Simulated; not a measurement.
# PdS2: from a guess to a relaxed structure

The task: take a trial cell of PdS2 to zero force and stress.

Program: an electronic-structure code. Level of theory: DFT PBE, scalar-relativistic, plane waves, PAW. These are calculated values, not measurements.

## (1) The structure to begin with

It takes space group I4/mmm (No. 139, tetragonal). The conventional cell has a = 4.537 Å, b = 4.537 Å, c = 6.320 Å, α = 90.00°, β = 90.00°, γ = 90.00°. Pd (site symmetry 4/mmm) is surrounded by 2 S at 2.16 Å. S (site symmetry 4mm) has 1 S at 2.00 Å and 1 Pd at 2.16 Å as nearest neighbours.

Coordinates:

```xyz
3
Lattice="-2.2687 2.2687 3.1601 2.2687 -2.2687 3.1601 2.2687 2.2687 -3.1601" Properties=species:S:1:pos:R:3 pbc="T T T"
Pd    0.0000    0.0000    0.0000
S     0.0000    0.0000    2.1617
S     0.0000    0.0000    4.1585
```

A structure generator made this guess: random cell by space group and Wyckoff sites (I4/mmm, No. 139). Lengths come from tabulated atomic sizes and are only a guess.

## (2) A first look at the guess

Contents of input.yaml:

```yaml
crystal:
  lattice:
    - [-2.26867204, 2.26867204, 3.16008765]
    - [2.26867204, -2.26867204, 3.16008765]
    - [2.26867204, 2.26867204, -3.16008765]
  atoms:
    - { symbol: Pd, position: [0.0, 0.0, 0.0] }
    - { symbol: S, position: [0.34203198, 0.34203198, 0.0] }
    - { symbol: S, position: [0.65796802, 0.65796802, 0.0] }
basis:
  ecutwfc: 420
kpoints:
  mp_grid: { grid: [6, 6, 6] }
hamiltonian:
  xc: pbe
scf:
  occupations: { method: gaussian, width: 0.1 }
  lower_state_search: "off"
output:
  forces: true
  stress: true
  eigenvalues: true
```

Launch:

```bash
$ dft run input.yaml --threads 1 --pin off --max-ram 2560MiB --backend cpu --events-out ev --progress --plain --runs-dir out
```

Log, cut to the lines that bear on the results:

```text
Warning: RAYON_NUM_THREADS=1 ignored (pool sized by the plan → 1); use --threads N
[...]
Pseudopotentials: kind: paw
Pseudopotential: Pd, paw, valence charge 18, recommended cutoff 420 eV (normal), Pd.paw
Pseudopotential: S, paw, valence charge 6, recommended cutoff 420 eV (normal), S.paw
Functional definition: PBE
[...]
Crystal: 3 atoms, lattice volume = 65.058 Å³
Basis set: ecut = 420 eV, 1243 PW (Γ), exchange–correlation on 64×64×64 points (8 copies of the dense FFT grid, shifted against one another)
Bands: 19, of which v1, the nominal top of the filled ones, is band 15 counted from 1 (14 counted from 0)
Symmetry: 16 space group operations
Space group: I4/mmm (ITA 139), of the structure as read, at distance tolerance 4.0e-5 Å
[...]
Free energy (F): -8774.921865 eV
[...]
E sigma→0 (E₀):  -8774.914855 eV
Entropy (-TS):   -0.014019 eV (-4.673 meV/atom)
Fermi energy:    7.568799 eV
[...]
--- Forces (eV/Å), atoms counted from 1 ---
  atom   1  Pd     0.00000000     0.00000000     0.00000000
  atom   2  S      0.00000000     0.00000000     0.39405915
  atom   3  S      0.00000000     0.00000000    -0.39405915
[...]
--- Stress (GPa, compression-positive) ---
        3.167342       0.000000       0.000000
        0.000000       3.167342      -0.000000
       -0.000000      -0.000000       6.774057
  P = ⅓ Tr σ = 4.3696 GPa (43.696 kbar)
--- Band table (eV; the first three rows and the last of 30) ---
  k-point 0: bands = ["-76.5460", "-42.8740", "-42.0676", "-42.0676", "-8.4072", "-2.9147", "-0.2377", "3.3276", "3.3276", "4.5849", "4.5849", "5.4192", "5.5467", "5.6350", "8.1300", "8.1300", "9.7788", "12.9466", "13.6449"]
[...]
```

Wall time 1.9 s (1 thread of Arm Neoverse V2, shared host); peak memory 0.33 GiB.

Read-out: pressure 4.4 GPa, largest force 0.39 eV/Å, gap on this mesh none (metal). A guess like this is first relaxed loosely on the coarse mesh.

## (3) Spin check on a coarse mesh

input.yaml: that of step 2 with these lines changed.

```diff
@@ -6,3 +6,3 @@
   atoms:
-    - { symbol: Pd, position: [0.0, 0.0, 0.0] }
+    - { symbol: Pd, position: [0.0, 0.0, 0.0], spin: 1.0 }
     - { symbol: S, position: [0.34203198, 0.34203198, 0.0] }
@@ -22 +22,4 @@
   eigenvalues: true
+  populations: true
+magnetization:
+  spin_polarized: true
```

Launch:

```bash
$ dft run input.yaml --threads 1 --pin off --max-ram 2560MiB --backend cpu --events-out ev --progress --plain --runs-dir out
```

Log, cut to the lines that bear on the results:

```text
[...]
SCF converged after 14 iterations
Magnetization: 0.0000 μB (15.0000 up, 15.0000 down)
Absolute magnetization: 0.0000 μB (∫|ρ↑−ρ↓|, with the PAW one-centre terms)
Spin contamination: 0.0000 ħ² per cell (⟨S²⟩ above its minimum at these occupations)
Per-site moments (μB) at R_I (Å): [(5.967274548119091e-6, 0.8917021046200138), (2.845293628133356e-6, 0.8236681020099722), (2.8452936280681733e-6, 0.8236681020099722)]
[...]
--- Band table (eV; the first three rows and the last of 60) ---
  k-point 0 ↑: bands = ["-76.5461", "-42.8740", "-42.0677", "-42.0677", "-8.4072", "-2.9147", "-0.2377", "3.3276", "3.3276", "4.5849", "4.5849", "5.4192", "5.5467", "5.6350", "8.1300", "8.1300", "9.7788", "12.9465", "13.6449", "13.6449"]
[...]
--- Löwdin populations: 3 sites ---
  site symbol       q [e]    m [muB]
     0     Pd     17.2633     0.0000
     1      S      6.1852     0.0000
     2      S      6.1852     0.0000
  spilling = 0.012212 (of n_electrons = 30.000000)
```

Run time: 6.2 s. Hardware: 1 thread of Arm Neoverse V2, shared host; peak memory 0.35 GiB.

Site by site:

| atom | Löwdin electrons |
| --- | --- |
| Pd1 | 17.26 |
| S2 | 6.19 |
| S3 | 6.19 |

The Löwdin counts miss 0.37 of the 30 electrons, which the atomic orbitals do not span, so they are no charges.

The same cell is solved with trial moments on Pd. The largest site moment that stays is 0.00 μB and the cell's total 0.00 μB. The workflow keeps spin only above 0.25 μB on a site, so the next run goes without spin.

## (4) A loose first relaxation

input.yaml: that of step 3 with these lines changed.

```diff
@@ -6,3 +6,3 @@
   atoms:
-    - { symbol: Pd, position: [0.0, 0.0, 0.0], spin: 1.0 }
+    - { symbol: Pd, position: [0.0, 0.0, 0.0] }
     - { symbol: S, position: [0.34203198, 0.34203198, 0.0] }
@@ -22,4 +22,6 @@
   eigenvalues: true
-  populations: true
-magnetization:
-  spin_polarized: true
+relax:
+  adjacent_minimum: "off"
+  f_tol: 0.04
+  max_steps: 70
+  cell: { stress_tol: 0.4 }
```

Launch:

```bash
$ dft run input.yaml --threads 1 --pin off --max-ram 2560MiB --backend cpu --events-out ev --progress --plain --runs-dir out
```

Log:

```text
Warning: RAYON_NUM_THREADS=1 ignored (pool sized by the plan → 1); use --threads N
Engine: dft, aarch64-unknown-linux-gnu
[... 4 set-up lines as earlier in the session ...]
  parameter kappa = 0.804
  parameter beta = 0.06672455060314922
  exchange = pbe_x(kappa = kappa, mu = beta*pi^2/3)
  correlation = pbe_c(beta = beta)
Crystal: 3 atoms, lattice volume = 65.058 Å³
Basis set: ecut = 420 eV, 1243 PW (Γ), exchange–correlation on 64×64×64 points (8 copies of the dense FFT grid, shifted against one another)
Bands: 19, of which v1, the nominal top of the filled ones, is band 15 counted from 1 (14 counted from 0)
[... 2 set-up lines as earlier in the session ...]
k-points: 30 of 216
Non-local potential: Pd, projectors of the file, l = 0: 2, l = 1: 2, l = 2: 2, l = 3: 1
Non-local potential: S, projectors of the file, l = 0: 2, l = 1: 2, l = 2: 2
PAW form: soft (Blöchl's): semilocal exchange-correlation on the pseudo side does not see the compensation charge
PAW one-centre angular grid: Pd, 590 points (default); XC on 64 Gauss nodes
PAW one-centre angular grid: S, 110 points (default); XC on 64 Gauss nodes
Initial density: superposition of atomic densities (neutral atoms: chi_scale 0, normalization atom), corrected by the library's trained network
Initial wavefunctions: pseudopotential atomic-orbital guess
Functional: x = pbe(κ = 0.804, μ = 0.2195149727645171), c = pbe(β = 0.06672455060314922)
SCF iter   1: F=—  HF=-8774.931070 eV  |F-HF|=—  |Δ(HF+E_count)|=         —  Δρ=1.13e-2  dr2=4.94e-2  ethr=1.77e-3  ⟨swp⟩=5.3  Hψ=2871  notcnv=0
preconditioner: auto → LDOS  [metal: Δε(μ)=0.080 eV  Ē_g=8.312 eV  σ=0.100 eV  W_gap=0.40  n_scr=14 (ndim 8)  ℏωp=21.6 eV  f_vac=0.019  D(μ)=3.02/eV (n_scr^D=26)  β→1.0]
SCF iter   2: F=—  HF=-8774.923512 eV  |F-HF|=—  |Δ(HF+E_count)|=   7.56e-3  Δρ=4.41e-3  dr2=1.63e-2  ethr=1.65e-4  ⟨swp⟩=2.0  Hψ=1119  notcnv=0
SCF iter   3: F=—  HF=-8774.922239 eV  |F-HF|=—  |Δ(HF+E_count)|=   1.27e-3  Δρ=1.70e-3  dr2=1.73e-3  ethr=5.45e-5  ⟨swp⟩=2.3  Hψ=786  notcnv=0
SCF iter   4: F=—  HF=-8774.921950 eV  |F-HF|=—  |Δ(HF+E_count)|=   2.89e-4  Δρ=8.02e-4  dr2=4.47e-4  ethr=5.77e-6  ⟨swp⟩=2.0  Hψ=979  notcnv=0
SCF iter   5: F=—  HF=-8774.921874 eV  |F-HF|=—  |Δ(HF+E_count)|=   7.54e-5  Δρ=1.15e-4  dr2=1.17e-5  ethr=1.49e-6  ⟨swp⟩=2.7  Hψ=1007  notcnv=0
SCF iter   6: F=—  HF=-8774.921864 eV  |F-HF|=—  |Δ(HF+E_count)|=   1.01e-5  Δρ=4.74e-5  dr2=1.42e-6  ethr=3.91e-8  ⟨swp⟩=2.0  Hψ=843  notcnv=0
SCF iter   7: F=—  HF=-8774.921865 eV  |F-HF|=—  |Δ(HF+E_count)|=   5.32e-7  Δρ=1.28e-5  dr2=1.21e-7  ethr=4.75e-9  ⟨swp⟩=2.2  Hψ=854  notcnv=0
SCF iter   8: F=-8774.921865 eV  HF=-8774.921865 eV  |F-HF|=3.07e-9  |Δ(HF+E_count)|=   3.29e-8  Δρ=1.90e-6  dr2=2.52e-9  ethr=3.33e-10  ⟨swp⟩=5.3  Hψ=2175  notcnv=0
SCF 1 converged in 8 iterations: F = -8774.921865 eV  dr2 = 2.52e-9
relax step   1: F+E_penalty+E_count = -8774.92186466 eV  Δ(F+E_penalty+E_count) = +0.000e0 eV  max|allowed force component| = 3.941e-1 eV/Å  Δτ_max = 0.0000 Å  P = +4.370 GPa  Ω = 65.058 Å³  (8 SCF iters, dr2 threshold 1.00e-7 eV, accepted)
Crystal: 3 atoms, lattice volume = 72.247 Å³
Basis set: ecut = 420 eV, 1411 PW (Γ), exchange–correlation on 64×64×64 points (8 copies of the dense FFT grid, shifted against one another)
Initial density: handed on by an earlier stage of this run
Initial wavefunctions: those handed on with the density
iter 1 solved again at ethr=2.38e-4 eV; its pass at ethr=3.10e-3 eV (dr2=7.15e-2 eV) is discarded
SCF iter   1: F=—  HF=-8775.038527 eV  |F-HF|=—  |Δ(HF+E_count)|=         —  Δρ=7.73e-3  dr2=7.29e-2  ethr=2.38e-4  ⟨swp⟩=1.0  Hψ=3624  notcnv=0
preconditioner: auto → LDOS  [metal: Δε(μ)=0.032 eV  Ē_g=8.141 eV  σ=0.100 eV  W_gap=0.18  n_scr=14 (ndim 8)  ℏωp=20.5 eV  f_vac=0.060  D(μ)=3.18/eV (n_scr^D=26)  β→1.0]
SCF iter   2: F=—  HF=-8775.027879 eV  |F-HF|=—  |Δ(HF+E_count)|=   1.06e-2  Δρ=2.88e-3  dr2=6.34e-3  ethr=2.38e-4  ⟨swp⟩=1.6  Hψ=677  notcnv=0
SCF iter   3: F=—  HF=-8775.028362 eV  |F-HF|=—  |Δ(HF+E_count)|=   4.83e-4  Δρ=1.99e-3  dr2=3.76e-3  ethr=2.11e-5  ⟨swp⟩=2.4  Hψ=1024  notcnv=0
SCF iter   4: F=—  HF=-8775.027816 eV  |F-HF|=—  |Δ(HF+E_count)|=   5.46e-4  Δρ=2.46e-4  dr2=3.59e-5  ethr=1.25e-5  ⟨swp⟩=2.1  Hψ=740  notcnv=0
SCF iter   5: F=—  HF=-8775.027768 eV  |F-HF|=—  |Δ(HF+E_count)|=   4.79e-5  Δρ=8.72e-5  dr2=4.87e-6  ethr=1.20e-7  ⟨swp⟩=2.0  Hψ=1017  notcnv=0
SCF iter   6: F=—  HF=-8775.027768 eV  |F-HF|=—  |Δ(HF+E_count)|=   2.28e-7  Δρ=2.26e-5  dr2=3.90e-7  ethr=1.62e-8  ⟨swp⟩=2.1  Hψ=885  notcnv=0
SCF iter   7: F=-8775.027768 eV  HF=-8775.027768 eV  |F-HF|=1.11e-8  |Δ(HF+E_count)|=   6.52e-8  Δρ=5.61e-6  dr2=2.28e-8  ethr=1.00e-9  ⟨swp⟩=5.1  Hψ=2390  notcnv=0
SCF 2 converged in 7 iterations: F = -8775.027768 eV  dr2 = 2.28e-8
relax step   2: F+E_penalty+E_count = -8775.02776811 eV  Δ(F+E_penalty+E_count) = -1.059e-1 eV  max|allowed force component| = 2.253e-1 eV/Å  Δτ_max = 0.0066 Å  P = +0.682 GPa  Ω = 72.247 Å³  energy of the carried Pulay correction = -1.238e-3 eV  (7 SCF iters, dr2 threshold 3.00e-7 eV, accepted)
Crystal: 3 atoms, lattice volume = 79.008 Å³
Basis set: ecut = 420 eV, 1535 PW (Γ), exchange–correlation on 64×64×64 points (8 copies of the dense FFT grid, shifted against one another)
iter 1 solved again at ethr=9.96e-5 eV; its pass at ethr=3.10e-3 eV (dr2=2.99e-2 eV) is discarded
SCF iter   1: F=—  HF=-8775.083085 eV  |F-HF|=—  |Δ(HF+E_count)|=         —  Δρ=4.71e-3  dr2=3.08e-2  ethr=9.96e-5  ⟨swp⟩=1.0  Hψ=3655  notcnv=0
preconditioner: auto → LDOS  [metal: Δε(μ)=0.009 eV  Ē_g=8.077 eV  σ=0.100 eV  W_gap=0.05  n_scr=14 (ndim 8)  ℏωp=19.6 eV  f_vac=0.092  D(μ)=2.85/eV (n_scr^D=18)  β→1.0]
SCF iter   2: F=—  HF=-8775.078159 eV  |F-HF|=—  |Δ(HF+E_count)|=   4.93e-3  Δρ=1.53e-3  dr2=1.62e-3  ethr=9.96e-5  ⟨swp⟩=2.1  Hψ=677  notcnv=0
SCF iter   3: F=—  HF=-8775.078811 eV  |F-HF|=—  |Δ(HF+E_count)|=   6.51e-4  Δρ=9.72e-4  dr2=8.32e-4  ethr=5.41e-6  ⟨swp⟩=2.6  Hψ=1060  notcnv=0
SCF iter   4: F=—  HF=-8775.078660 eV  |F-HF|=—  |Δ(HF+E_count)|=   1.50e-4  Δρ=1.04e-4  dr2=7.26e-6  ethr=2.77e-6  ⟨swp⟩=2.2  Hψ=815  notcnv=0
SCF iter   5: F=—  HF=-8775.078593 eV  |F-HF|=—  |Δ(HF+E_count)|=   6.73e-5  Δρ=3.88e-5  dr2=1.31e-6  ethr=2.42e-8  ⟨swp⟩=2.1  Hψ=981  notcnv=0
SCF iter   6: F=-8775.078593 eV  HF=-8775.078593 eV  |F-HF|=8.39e-9  |Δ(HF+E_count)|=   2.76e-7  Δρ=7.17e-6  dr2=4.17e-8  ethr=1.00e-9  ⟨swp⟩=6.2  Hψ=2685  notcnv=0
SCF 3 converged in 6 iterations: F = -8775.078593 eV  dr2 = 4.17e-8
relax step   3: F+E_penalty+E_count = -8775.07859268 eV  Δ(F+E_penalty+E_count) = -5.082e-2 eV  max|allowed force component| = 1.020e-1 eV/Å  Δτ_max = 0.0055 Å  P = -0.550 GPa  Ω = 79.008 Å³  energy of the carried Pulay correction = -2.291e-3 eV  (6 SCF iters, dr2 threshold 3.00e-7 eV, accepted)
[... from here on, the SCF cycles and remarks between the steps are left out ...]
relax step   4: F+E_penalty+E_count = -8775.09626722 eV  Δ(F+E_penalty+E_count) = -1.767e-2 eV  max|allowed force component| = 3.055e-1 eV/Å  Δτ_max = 0.0085 Å  P = -0.693 GPa  Ω = 85.353 Å³  energy of the carried Pulay correction = -3.194e-3 eV  (6 SCF iters, dr2 threshold 3.00e-7 eV, accepted)
relax step   5: F+E_penalty+E_count = -8775.10102214 eV  Δ(F+E_penalty+E_count) = -4.755e-3 eV  max|allowed force component| = 1.675e-2 eV/Å  Δτ_max = 0.0060 Å  P = -0.324 GPa  Ω = 83.476 Å³  energy of the carried Pulay correction = -2.935e-3 eV  (5 SCF iters, dr2 threshold 3.00e-7 eV, accepted)
relax step   6: F+E_penalty+E_count = -8775.10179149 eV  Δ(F+E_penalty+E_count) = -7.693e-4 eV  max|allowed force component| = 4.457e-3 eV/Å  Δτ_max = 0.0008 Å  P = -0.003 GPa  Ω = 83.458 Å³  energy of the carried Pulay correction = -2.932e-3 eV  (4 SCF iters, dr2 threshold 3.00e-7 eV, accepted)
relax step   7: F+E_penalty+E_count = -8775.12725008 eV  Δ(F+E_penalty+E_count) = -2.546e-2 eV  max|allowed force component| = 2.259e-3 eV/Å  Δτ_max = 0.0000 Å  P = +0.592 GPa  Ω = 83.458 Å³  stress off target by 8.44e-1 GPa  SCF on the basis re-selected at this cell (its energy is not comparable with the rows above)  (6 SCF iters)
relax step   8: F+E_penalty+E_count = -8775.14390173 eV  Δ(F+E_penalty+E_count) = -1.665e-2 eV  max|allowed force component| = 1.764e-2 eV/Å  Δτ_max = 0.0001 Å  P = +0.474 GPa  Ω = 86.960 Å³  energy of the carried Pulay correction = -4.436e-4 eV  (5 SCF iters, dr2 threshold 3.00e-7 eV, accepted)
relax step   9: F+E_penalty+E_count = -8775.16556011 eV  Δ(F+E_penalty+E_count) = -2.166e-2 eV  max|allowed force component| = 3.460e-2 eV/Å  Δτ_max = 0.0010 Å  P = +0.345 GPa  Ω = 94.112 Å³  energy of the carried Pulay correction = -2.157e-3 eV  (6 SCF iters, dr2 threshold 3.00e-7 eV, accepted)
relax step  10: F+E_penalty+E_count = -8775.17016712 eV  Δ(F+E_penalty+E_count) = -4.607e-3 eV  max|allowed force component| = 2.521e-2 eV/Å  Δτ_max = 0.0010 Å  P = -0.017 GPa  Ω = 101.650 Å³  energy of the carried Pulay correction = -4.015e-3 eV  (8 SCF iters, accepted)
iter 1 solved again at ethr=3.06e-7 eV; its pass at ethr=3.10e-3 eV (dr2=9.17e-5 eV) is discarded
SCF iter   1: F=—  HF=-8775.177193 eV  |F-HF|=—  |Δ(HF+E_count)|=         —  Δρ=5.00e-4  dr2=4.76e-5  ethr=3.06e-7  ⟨swp⟩=3.0  Hψ=4509  notcnv=0
preconditioner: auto → Resta (q_TF=auto, 2.226 Å⁻¹)  ε∞=5.5  [insulator: Δε(μ)=0.379 eV  Ē_g=8.115 eV  σ=0.100 eV  W_gap=0.99  n_scr=18 (ndim 8)  ℏωp=17.3 eV  f_vac=0.215  D(μ)=0.05/eV (n_scr^D=0)  ε∞_Penn≈5.5]
SCF iter   2: F=—  HF=-8775.179307 eV  |F-HF|=—  |Δ(HF+E_count)|=   2.11e-3  Δρ=2.42e-4  dr2=2.50e-5  ethr=1.59e-7  ⟨swp⟩=2.0  Hψ=992  notcnv=0
SCF iter   3: F=—  HF=-8775.179995 eV  |F-HF|=—  |Δ(HF+E_count)|=   6.88e-4  Δρ=1.25e-4  dr2=5.13e-6  ethr=8.34e-8  ⟨swp⟩=2.1  Hψ=799  notcnv=0
SCF iter   4: F=—  HF=-8775.180170 eV  |F-HF|=—  |Δ(HF+E_count)|=   1.75e-4  Δρ=1.77e-5  dr2=1.00e-7  ethr=1.71e-8  ⟨swp⟩=2.4  Hψ=955  notcnv=0
SCF iter   5: F=—  HF=-8775.180173 eV  |F-HF|=—  |Δ(HF+E_count)|=   3.19e-6  Δρ=1.89e-6  dr2=2.48e-9  ethr=3.35e-10  ⟨swp⟩=2.0  Hψ=832  notcnv=0
SCF iter   6: F=-8775.180173 eV  HF=-8775.180173 eV  |F-HF|=2.60e-10  |Δ(HF+E_count)|=   5.87e-9  Δρ=2.75e-7  dr2=9.21e-11  ethr=6.40e-12  ⟨swp⟩=5.2  Hψ=2227  notcnv=0
SCF 11 converged in 6 iterations: F = -8775.180173 eV  dr2 = 9.21e-11
relax step  11: F+E_penalty+E_count = -8775.18017316 eV  Δ(F+E_penalty+E_count) = -1.001e-2 eV  max|allowed force component| = 2.437e-2 eV/Å  Δτ_max = 0.0000 Å  P = +0.171 GPa  Ω = 101.650 Å³  stress off target by 1.85e-1 GPa  SCF on the basis re-selected at this cell (its energy is not comparable with the rows above)  (6 SCF iters)
basis re-selected at this cell: Δ(F+E_penalty+E_count) = -1.001e-2 eV, ΔP = +0.188 GPa vs the last step (what re-selecting the basis moved, of the pressure what is left beyond the Pulay correction that the steps carried, after the strain that the cell walked since its last selection, with what the two solves' SCF thresholds leave and, on support functions, any second-order correction that the steps lacked; it is no measure of the basis error at this ecutwfc). This SCF's stress stands 1.85e-1 GPa from its target on what of the cell is left free (relax.cell.stress_tol is 4.00e-1 GPa) and its largest allowed force component is 2.44e-2 eV/Å (relax.f_tol is 4.00e-2 eV/Å): within both
SCF converged after 6 iterations
Free energy (F): -8775.180173 eV
Harris-Foulkes:  -8775.180173 eV  (|F-HF|=2.60e-10)
Internal energy: -8775.179930 eV  (E = F + TS)
E sigma→0 (E₀):  -8775.180052 eV
Entropy (-TS):   -0.000243 eV (-0.081 meV/atom)
Fermi energy:    3.058357 eV
--- Per-component energies (eV) ---
  E_band       = -486.883203
  E_kinetic    = 728.103251
  E_local      = -4177.533390  (includes V_loc(G=0)·N_el)
  E_nonlocal   = 276.356752
  E_hartree    = 1704.832932
  E_xc         = -359.311612
  E_vxc        = -381.443541  (∫ρ·V_xc dr)
  E_paw        = -4952.718159  (= ΣΔE_a)
  E_vpaw       = -342.031948  (= ΣTr[D̂ρ^β])
  E_aug_tail   = 0.000217  (compensation charges beyond the density's cutoff)
  E_ewald      = -1994.909921
  E_smearing   = -0.000243  (= −TS)
  E_closure    = -0.000000  (closes the sum)
  Σ components = -8775.180173   (vs F -8775.180173, Δ=0.00e0)
--- Forces (eV/Å), atoms counted from 1 ---
  atom   1  Pd     0.00000000    -0.00000000     0.00000000
  atom   2  S     -0.00000000     0.00000000     0.02436688
  atom   3  S      0.00000000     0.00000000    -0.02436688
  max |Σ_I F_I| component: 4.86e-17 eV/Å
--- Stress (GPa, compression-positive) ---
        0.184844       0.000000       0.000000
        0.000000       0.184844       0.000000
        0.000000      -0.000000       0.143009
  P = ⅓ Tr σ = 0.1709 GPa (1.709 kbar)
--- Band table (eV; the first three rows and the last of 30) ---
  k-point 0: bands = ["-81.1650", "-47.5175", "-46.6742", "-46.6742", "-12.8717", "-7.7971", "-4.8158", "-0.7944", "-0.7944", "-0.5861", "-0.5861", "1.0927", "1.1157", "1.1749", "3.7145", "3.7145", "6.2096", "7.6107", "8.2412"]
  k-point 1: bands = ["-81.1650", "-47.5176", "-46.6742", "-46.6742", "-12.8591", "-7.8239", "-4.8123", "-0.8573", "-0.8118", "-0.7088", "-0.5760", "1.1027", "1.1781", "1.3655", "3.6859", "3.7871", "6.2432", "7.2535", "8.0396"]
  k-point 2: bands = ["-81.1650", "-47.5176", "-46.6742", "-46.6742", "-12.8338", "-7.8761", "-4.8034", "-1.2325", "-0.8461", "-0.5537", "-0.5414", "1.1115", "1.1790", "1.5973", "3.6326", "3.9707", "6.3061", "7.3110", "7.7727"]
  k-point 29: bands = ["-81.1650", "-47.5176", "-46.6742", "-46.6742", "-12.7780", "-8.0143", "-4.7849", "-1.1853", "-1.1853", "-0.4916", "-0.4916", "1.0799", "1.2014", "1.8206", "4.0457", "4.0457", "6.4461", "7.1166", "8.0903"]
--- Relaxed structure (9 steps of the walk, 9 accepted, 2 SCFs on fresh bases) ---
  F+E_penalty+E_count = -8775.18017316 eV   max|allowed force component| = 2.437e-2 eV/Å   (the final SCF, on the basis selected at the relaxed cell)
  cell:  # Å, volume = 101.6500 Å³
    - [-2.852140695640488, 2.852140695640488, 3.1239607886853427]
    - [2.852140695640488, -2.852140695640488, 3.1239607886853427]
    - [2.852140695640488, 2.852140695640488, -3.1239607886853427]
  atoms:
    - { symbol: Pd, position: [2.973467785998817e-19, 2.973467785998818e-19, -3.7803642978733134e-35] }
    - { symbol: S, position: [0.3442027631191113, 0.3442027631191113, 2.963572530006014e-35] }
    - { symbol: S, position: [0.6557972368808886, 0.6557972368808886, -1.8416007283531678e-34] }
```

Wall time 25 s (1 thread of Arm Neoverse V2, shared host); peak memory 0.37 GiB.

Relaxation path:

| step | E - E(step 1) (eV/cell) | largest force component (eV/Å) | pressure (GPa) | volume (Å³) |
| --- | --- | --- | --- | --- |
| 1 | 0.0000 | 0.3941 | 4.37 | 65.06 |
| 2 | -0.1059 | 0.2253 | 0.68 | 72.25 |
| 3 | -0.1567 | 0.1020 | -0.55 | 79.01 |
| 4 | -0.1744 | 0.3055 | -0.69 | 85.35 |
| 5 | -0.1792 | 0.0168 | -0.32 | 83.48 |
| 6 | -0.1799 | 0.0045 | 0.00 | 83.46 |
| 7 | -0.2054 | 0.0023 | 0.59 | 83.46 |
| 8 | -0.2220 | 0.0176 | 0.47 | 86.96 |
| 9 | -0.2437 | 0.0346 | 0.34 | 94.11 |
| 10 | -0.2483 | 0.0252 | -0.02 | 101.65 |
| 11 | -0.2583 | 0.0244 | 0.17 | 101.65 |

Step 1 is the start. Steps 7, 11 each repeat the geometry before them on a plane-wave basis chosen anew, so the energy can jump there without any move.

Lengths and angles in the start's conventional setting:

|  | before | after | change |
| --- | --- | --- | --- |
| a (Å) | 4.537 | 5.704 | +25.7 % |
| b (Å) | 4.537 | 5.704 | +25.7 % |
| c (Å) | 6.320 | 6.248 | -1.1 % |
| volume (Å³/atom) | 21.69 | 33.88 | +56.2 % |
| shortest distance (Å) | 1.997 | 1.947 | -2.5 % |
| space group (0.01 Å) | I4/mmm | I4/mmm | same |

The end holds layers, chains or molecules that no bond joins, and this functional has no dispersion term, so the space between them comes out too large.

The run keeps the 16 symmetry operations of the start, so it could not have lowered the symmetry.

(Continued in part 2 of 3.)
